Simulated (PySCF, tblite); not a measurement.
# C₃H₈BNO₃− (doublet): geometry, infrared bands and EPR parameters

Wanted: the infrared bands and EPR parameters of C₃H₈BNO₃− (doublet) (`C[C]([O-])NCB(O)O`), by calculation.

The runs use tblite 0.8.0 and PySCF 2.14.0, with density-fitted response routines of our own; the level of theory stands in each step. All values are computed, except where a source is named. Atoms are numbered from 0 throughout.

### 1 Starting geometry

16 atoms, charge -1, multiplicity 2; geometry from: force field or distance geometry start.

Bonds of the start (Å): C0–C1 1.48, C1–O2 1.37, C1–N3 1.42, N3–C4 1.41, C4–B5 1.59, B5–O6 1.48, B5–O7 1.48, C0–H8 1.11, C0–H9 1.10, C0–H10 1.12, N3–H11 1.06, C4–H12 1.10, C4–H13 1.12, O6–H14 1.01, O7–H15 1.00.

### 2 Optimising the geometry with GFN2-xTB

The job: settings as JSON, then the geometry in Å.

```
{"job": {"kind": "relax", "xc": "GFN2-xTB", "basis": "xTB"}, "charge": -1, "multiplicity": 2}
C     -2.477100     0.322700     0.352200
C     -1.530100    -0.778600     0.087300
O     -1.753300    -1.513700    -1.042500
N     -0.167800    -0.498100     0.378300
C      0.624000    -0.031800    -0.697500
B      2.092100     0.209100    -0.148800
O      2.308400     1.535100     0.468000
O      3.062300    -0.889000     0.028100
H     -3.494300    -0.006200     0.044400
H     -2.202600     1.258000    -0.165400
H     -2.535400     0.570200     1.438400
H      0.320900    -1.294800     0.871500
H      0.257200     0.904900    -1.151500
H      0.734000    -0.801400    -1.497200
H      1.649000     2.166200     0.028900
H      3.105300    -1.143600     0.994500
```

Command:

```sh
$ OMP_NUM_THREADS=1 python probes_run.py task.json out
```

This one command runs all jobs of the session in turn.

What it wrote:

```text
step      E/eV     max force
  0    -734.93228    5.000
  1    -735.54981    1.442
  2    -735.65721    0.814
  3    -735.74685    0.643
  4    -735.77303    0.560
  5    -735.81679    0.410
  6    -735.84326    0.450
  7    -735.87644    0.463
  8    -735.90183    0.500
  9    -735.92949    0.442
 10    -735.95547    0.455
 11    -735.97644    0.429
 12    -735.99508    0.289
 13    -736.00978    0.305
 14    -736.02716    0.452
 15    -736.05319    0.620
 16    -736.08250    0.549
 17    -736.11170    0.702
 18    -736.10863    1.637
 19    -736.13786    1.625
 20    -736.16593    0.705
 21    -736.19771    0.446
 22    -736.26144    1.518
 23    -736.31559    0.697
 24    -736.36838    0.502
 25    -736.38689    0.634
 26    -736.40215    0.454
 27    -736.41958    0.334
 28    -736.43062    0.259
 29    -736.43963    0.241
 30    -736.44614    0.182
 31    -736.45122    0.151
 32    -736.45583    0.195
 33    -736.46006    0.231
 34    -736.46436    0.242
 35    -736.46925    0.223
 36    -736.47476    0.162
 37    -736.48071    0.160
 38    -736.48684    0.180
 39    -736.49333    0.202
 40    -736.50022    0.208
 41    -736.50629    0.190
 42    -736.51192    0.168
 43    -736.51810    0.183
 44    -736.52389    0.198
 45    -736.52821    0.148
 46    -736.53039    0.394
 47    -736.53322    0.330
 48    -736.53666    0.177
 49    -736.54090    0.087
 50    -736.54305    0.085
 51    -736.54456    0.108
 52    -736.54607    0.112
 53    -736.54779    0.088
 54    -736.54962    0.087
 55    -736.55092    0.120
 56    -736.55233    0.127
 57    -736.55396    0.096
 58    -736.55581    0.102
 59    -736.55771    0.109
 60    -736.55971    0.116
 61    -736.56177    0.127
 62    -736.56393    0.122
 63    -736.56635    0.136
 64    -736.56866    0.129
 65    -736.57078    0.141
 66    -736.57289    0.139
 67    -736.57499    0.107
 68    -736.57694    0.107
 69    -736.57901    0.117
 70    -736.58081    0.091
 71    -736.58232    0.082
 72    -736.58352    0.077
 73    -736.58479    0.085
 74    -736.58573    0.077
 75    -736.58639    0.063
 76    -736.58689    0.060
 77    -736.58735    0.040
 78    -736.58772    0.047
 79    -736.58803    0.055
 80    -736.58834    0.051
 81    -736.58872    0.053
 82    -736.58918    0.062
 83    -736.58977    0.085
 84    -736.59050    0.114
 85    -736.59132    0.094
 86    -736.59203    0.057
 87    -736.59247    0.047
 88    -736.59275    0.048
 89    -736.59301    0.053
 90    -736.59337    0.056
 91    -736.59385    0.058
 92    -736.59433    0.053
 93    -736.59467    0.040
 94    -736.59489    0.037
 95    -736.59506    0.037
 96    -736.59532    0.046
 97    -736.59558    0.028
 98    -736.59571    0.019
 99    -736.59576    0.015
100    -736.59579    0.014
101    -736.59583    0.019
102    -736.59587    0.016
103    -736.59592    0.016
104    -736.59595    0.016
105    -736.59600    0.014
106    -736.59605    0.015
107    -736.59609    0.014
108    -736.59612    0.018
109    -736.59615    0.014
110    -736.59618    0.015
111    -736.59621    0.016
112    -736.59624    0.012
113    -736.59626    0.012
114    -736.59629    0.017
115    -736.59632    0.018
116    -736.59636    0.015
117    -736.59639    0.014
118    -736.59643    0.020
119    -736.59650    0.032
120    -736.59666    0.046
121    -736.59702    0.061
122    -736.59767    0.068
123    -736.59853    0.101
124    -736.60020    0.105
125    -736.60044    0.230
126    -736.60197    0.102
127    -736.60338    0.071
128    -736.60441    0.113
129    -736.60559    0.166
130    -736.60696    0.097
131    -736.60864    0.202
132    -736.61058    0.137
133    -736.61195    0.078
134    -736.61273    0.135
135    -736.61341    0.105
136    -736.61415    0.044
137    -736.61449    0.086
138    -736.61480    0.060
139    -736.61505    0.030
140    -736.61520    0.033
141    -736.61564    0.051
142    -736.61615    0.062
143    -736.61675    0.069
144    -736.61730    0.061
145    -736.61777    0.047
146    -736.61813    0.046
147    -736.61838    0.040
148    -736.61852    0.039
149    -736.61872    0.043
150    -736.61902    0.051
151    -736.61928    0.048
152    -736.61960    0.058
153    -736.61998    0.086
154    -736.62044    0.081
155    -736.62107    0.066
156    -736.62150    0.041
157    -736.62173    0.032
158    -736.62199    0.037
159    -736.62210    0.029
160    -736.62218    0.017
161    -736.62224    0.016
162    -736.62229    0.014
163    -736.62232    0.012
164    -736.62235    0.014
165    -736.62238    0.015
166    -736.62241    0.017
167    -736.62246    0.019
168    -736.62249    0.014
169    -736.62251    0.012
170    -736.62253    0.012
171    -736.62254    0.009
```

Step by step: (not every step is listed)

```tsv
step	energy from step 0 (eV)	largest force (eV/Å)
0	0.0000	4.9999
1	-0.6175	1.4418
2	-0.7249	0.8144
3	-0.8146	0.6426
4	-0.8407	0.5597
5	-0.8845	0.4099
6	-0.9110	0.4504
7	-0.9442	0.4628
8	-0.9696	0.4999
23	-1.3833	0.6971
38	-1.5546	0.1801
53	-1.6155	0.0879
68	-1.6447	0.1066
83	-1.6575	0.0848
98	-1.6634	0.0186
113	-1.6640	0.0117
128	-1.6721	0.1132
143	-1.6845	0.0688
158	-1.6897	0.0373
166	-1.6901	0.0166
167	-1.6902	0.0187
168	-1.6902	0.0142
169	-1.6902	0.0122
170	-1.6902	0.0120
171	-1.6903	0.0087
```

Distances of close pairs at the start and the end, largest changes first:

```tsv
bond	before (Å)	after (Å)	change (Å)
N3–C4	1.415	2.141	+0.726
C1–O2	1.366	1.247	-0.120
C1–N3	1.421	1.317	-0.104
C4–B5	1.586	1.502	-0.084
B5–O7	1.476	1.395	-0.081
B5–O6	1.478	1.412	-0.066
C0–C1	1.476	1.535	+0.058
O6–H14	1.013	0.955	-0.058
```

The next job starts from the end point, and lists it.

### 3 Harmonic vibrations with GFN2-xTB

The job: settings as JSON, then the geometry in Å.

```
{"job": {"kind": "ir", "xc": "GFN2-xTB", "basis": "xTB"}, "charge": -1, "multiplicity": 2}
C     -2.528631     0.280576    -0.237028
C     -1.695360    -0.896828     0.286916
O     -2.205499    -2.033295     0.337298
N     -0.486964    -0.557240     0.686886
C      0.803695     0.431266    -0.706457
B      2.150979     0.236175    -0.071955
O      2.556593     0.945475     1.079563
O      3.103381    -0.661166    -0.555944
H     -3.582758     0.111464    -0.022094
H     -2.399928     0.353219    -1.316349
H     -2.195460     1.207943     0.219704
H      0.061830    -1.369432     0.960816
H      0.248173     1.344183    -0.564770
H      0.513110    -0.107520    -1.593413
H      1.800281     1.401928     1.441901
H      3.848957    -0.677804     0.043516
```

What it wrote:

```text
mode    cm-1     km/mol
  1      13.1      0.89
  2      51.1      1.62
  3      53.0      0.59
  4      79.0      2.61
  5     104.3      0.20
  6     132.3      0.23
  7     269.6      2.74
  8     317.1      5.62
  9     390.6     25.17
 10     419.6      6.81
 11     457.7     54.10
 12     474.8      9.89
 13     545.7     33.26
 14     555.0    104.74
 15     562.2    171.78
 16     693.3      3.86
 17     771.9     83.97
 18     798.9     32.75
 19     831.2     36.17
 20     837.7     25.68
 21     873.4     54.03
 22     968.1    112.27
 23     983.1      2.58
 24     987.4    218.19
 25    1001.1     15.57
 26    1147.6    352.95
 27    1192.8     22.88
 28    1319.0    688.16
 29    1341.9     35.75
 30    1356.3     92.56
 31    1461.2     77.44
 32    1483.4      0.49
 33    1489.1      2.37
 34    1652.0    707.56
 35    2995.8     48.26
 36    3008.0     72.55
 37    3034.6     41.12
 38    3080.5     45.66
 39    3101.9    103.88
 40    3337.8     52.04
 41    3636.0      3.42
 42    3682.2      1.14
```

The strongest bands and the atoms that carry them (share of the mass-weighted mode):

```tsv
cm⁻¹	km/mol	atoms
555	104.7	C1 19 %, B5 13 %, O2 13 %, N3 12 %
562	171.8	B5 24 %, H15 13 %, O2 13 %, N3 10 %
968	112.3	H15 66 %
987	218.2	H14 59 %
1148	352.9	B5 59 %, H14 13 %
1319	688.2	B5 61 %
1652	707.6	C1 68 %, O2 21 %
3102	103.9	H13 65 %, H12 25 %
```

The optimised geometry no longer has the bonds of the starting formula, so what follows describes that rearranged structure.

### 4 g tensor and hyperfine couplings: B3LYP/pcH-1

Same as in step 3 but for these lines:

```diff
@@ -1,2 +1,2 @@
-{"job": {"kind": "ir", "xc": "GFN2-xTB", "basis": "xTB"}, "charge": -1, "multiplicity": 2}
+{"job": {"kind": "epr", "basis": "pcH-1"}, "charge": -1, "multiplicity": 2}
 C     -2.528631     0.280576    -0.237028
```

Method: UKS B3LYP, pcH-1 on B C H N O, non-relativistic, mean-field spin-orbit, GIAO.

What it wrote:

```text
UKS, coarse grid
  cycle   1  E = -424.20197497  |g| = 9.51e-01
  cycle   2  E = -423.44035781  |g| = 1.68e+00
  cycle   3  E = -424.47181639  |g| = 4.05e-01
  cycle   4  E = -424.53924228  |g| = 8.43e-02
  cycle   5  E = -424.54046435  |g| = 5.71e-02
  cycle   6  E = -424.54189572  |g| = 1.20e-02
  cycle   7  E = -424.54195617  |g| = 3.93e-03
  cycle   8  E = -424.54196344  |g| = 1.03e-03
  cycle   9  E = -424.54196430  |g| = 5.14e-04
UKS, final grid
  cycle   1  E = -424.54198891  |g| = 7.33e-04
  cycle   2  E = -424.54198852  |g| = 1.27e-03
  cycle   3  E = -424.54198913  |g| = 2.30e-04
  cycle   4  E = -424.54198915  |g| = 5.51e-05
  cycle   5  E = -424.54198915  |g| = 3.45e-05
  cycle   6  E = -424.54198916  |g| = 1.01e-05
E = -424.54198916 Eh   <S^2> = 0.7532 (exact 0.7500)
g shifts (ppm)      1          2          3
  rmc          -210       -210       -210
  gc             30         82         63
  oz_so          59        256       1065
  total        -121        127        918
hyperfine (MHz)  atom isotope    a_iso     a_fc   dipolar eigenvalues
    0   13C      -4.04      -4.04     -0.63     -0.39      1.01
    1   13C       5.77       5.77     -5.71     -3.96      9.66
    2   17O     -10.59     -10.59    -27.67     13.09     14.58
    3   14N     115.58     115.58    -11.24    -10.56     21.80
    4   13C     147.55     147.55    -45.74    -45.04     90.78
    5   11B     -13.68     -13.68    -10.94     -4.92     15.86
    6   17O      -3.17      -3.17     -9.79      4.63      5.16
    7   17O      -7.18      -7.18    -12.32      5.59      6.73
    8    1H       1.61       1.61     -1.31     -0.81      2.12
    9    1H       2.43       2.43     -2.21     -0.98      3.19
   10    1H      -0.50      -0.50     -2.68     -1.39      4.07
   11    1H     -12.56     -12.56    -15.07     -3.62     18.69
   12    1H     -19.40     -19.40    -22.32     -5.08     27.41
   13    1H     -33.80     -33.80    -22.51     -2.02     24.53
   14    1H      -1.35      -1.35     -3.53     -0.58      4.12
   15    1H      -2.00      -2.00     -3.55     -2.54      6.09
```

Run time: 67 s. Hardware: 1 thread of Arm Neoverse V2, shared host; peak memory 1.1 GiB.

Principal g values 2.00220, 2.00245, 2.00324; g(iso) = 2.00263, against 2.00232 for a free electron.

Hyperfine couplings, nucleus by nucleus at this fixed geometry (no averaging over rotations):

```tsv
nuclei	isotope	a(iso) (MHz)	a(iso) (G, at g = 2.0023)	largest dipolar term (MHz)
C4	13C	147.6	52.7	90.8
N3	14N	115.6	41.2	21.8
H13	1H	-33.8	-12.1	24.5
H12	1H	-19.4	-6.9	27.4
B5	11B	-13.7	-4.9	15.9
H11	1H	-12.6	-4.5	18.7
O2	17O	-10.6	-3.8	-27.7
O7	17O	-7.2	-2.6	-12.3
C1	13C	5.8	2.1	9.7
C0	13C	-4.0	-1.4	1.0
O6	17O	-3.2	-1.1	-9.8
H9	1H	2.4	0.9	3.2
H15	1H	-2.0	-0.7	6.1
H8	1H	1.6	0.6	2.1
```

Mulliken spin populations:

C0 0.00; C1 0.03; O2 0.08; N3 0.20; C4 0.57; B5 0.13; O6 0.02; O7 0.02; H8 0.00; H9 0.00; H10 0.00; H11 0.00; H12 -0.02; H13 -0.02; H14 0.00; H15 0.00

Orbitals, density, ELF and potential are computed afterwards from the orbital file.

ELF in a plane through or near 5 of the atoms.

Values, 10 rows by 14 columns:
```
0.00 0.00 0.00 0.00 0.00 0.00 0.00 0.00 0.00 0.00 0.00 0.00 0.00 0.00
0.00 0.00 0.00 0.00 0.00 0.00 0.00 0.00 0.07 0.17 0.04 0.00 0.00 0.00
0.00 0.00 0.00 0.00 0.00 0.00 0.02 0.01 0.50 0.84 0.64 0.03 0.00 0.00
0.00 0.00 0.49 0.40 0.40 0.01 0.19 0.43 0.23 0.62 0.84 0.04 0.00 0.00
0.00 0.01 0.85 0.81 0.67 0.37 0.16 0.75 0.76 0.68 0.13 0.51 0.07 0.00
0.00 0.00 0.03 0.07 0.14 0.57 0.71 0.31 0.07 0.27 0.81 0.99 0.36 0.00
0.00 0.00 0.00 0.17 0.42 0.25 0.87 0.79 0.09 0.89 0.41 0.49 0.05 0.00
0.00 0.00 0.00 0.03 0.04 0.03 0.84 0.83 0.02 0.70 0.14 0.02 0.00 0.00
0.00 0.00 0.00 0.00 0.00 0.00 0.02 0.01 0.00 0.01 0.00 0.00 0.00 0.00
0.00 0.00 0.00 0.00 0.00 0.00 0.00 0.00 0.00 0.00 0.00 0.00 0.00 0.00
```
The map spans 12.8 Å across and 9.2 Å up, centred on the molecule. Atoms in the plane (x, y in Å): C0 (2.5, -0.4), O2 (2.3, 2.0), B5 (-2.2, -0.2), H8 (3.6, -0.2), H15 (-3.8, 0.8).

On the surface of density 0.002 e/bohr³ the electrostatic potential runs from -5.85 V near O2 to -1.41 V near H15.

The spin density lies nearest to C4 37 %; N3 19 %; B5 12 %; O2 8 %.

### 5 Outcome

| quantity | value |
| --- | --- |
| strongest single infrared mode (GFN2-xTB) | 1652 cm⁻¹, 708 km/mol |
| zero-point energy (GFN2-xTB) | 73.6 kcal/mol |
| g(iso) (B3LYP) | 2.00263 |
| ⟨S²⟩ | 0.753 (exact 0.75) |
| largest a(iso) | 13C on C4, 147.6 MHz |

**Reading.** The optimisation took 171 steps and gained 1.690 eV; among the close pairs (by a distance rule), N3–C4 changed most, from 1.415 to 2.141 Å. No mode is imaginary among the 42: a minimum at this level. The strongest single mode, at 1652 cm⁻¹, moves mainly C1. GFN2-xTB is a fitted tight-binding method: band positions and strengths are rough. Its intensities can rank the bands wrongly. The structure rearranged or came apart on optimisation; the results belong to the end geometry, not to the formula as drawn. The largest share of the spin, 0.57 e, sits on C4. The isotropic g lies 0.3 ppt above the free-electron value.
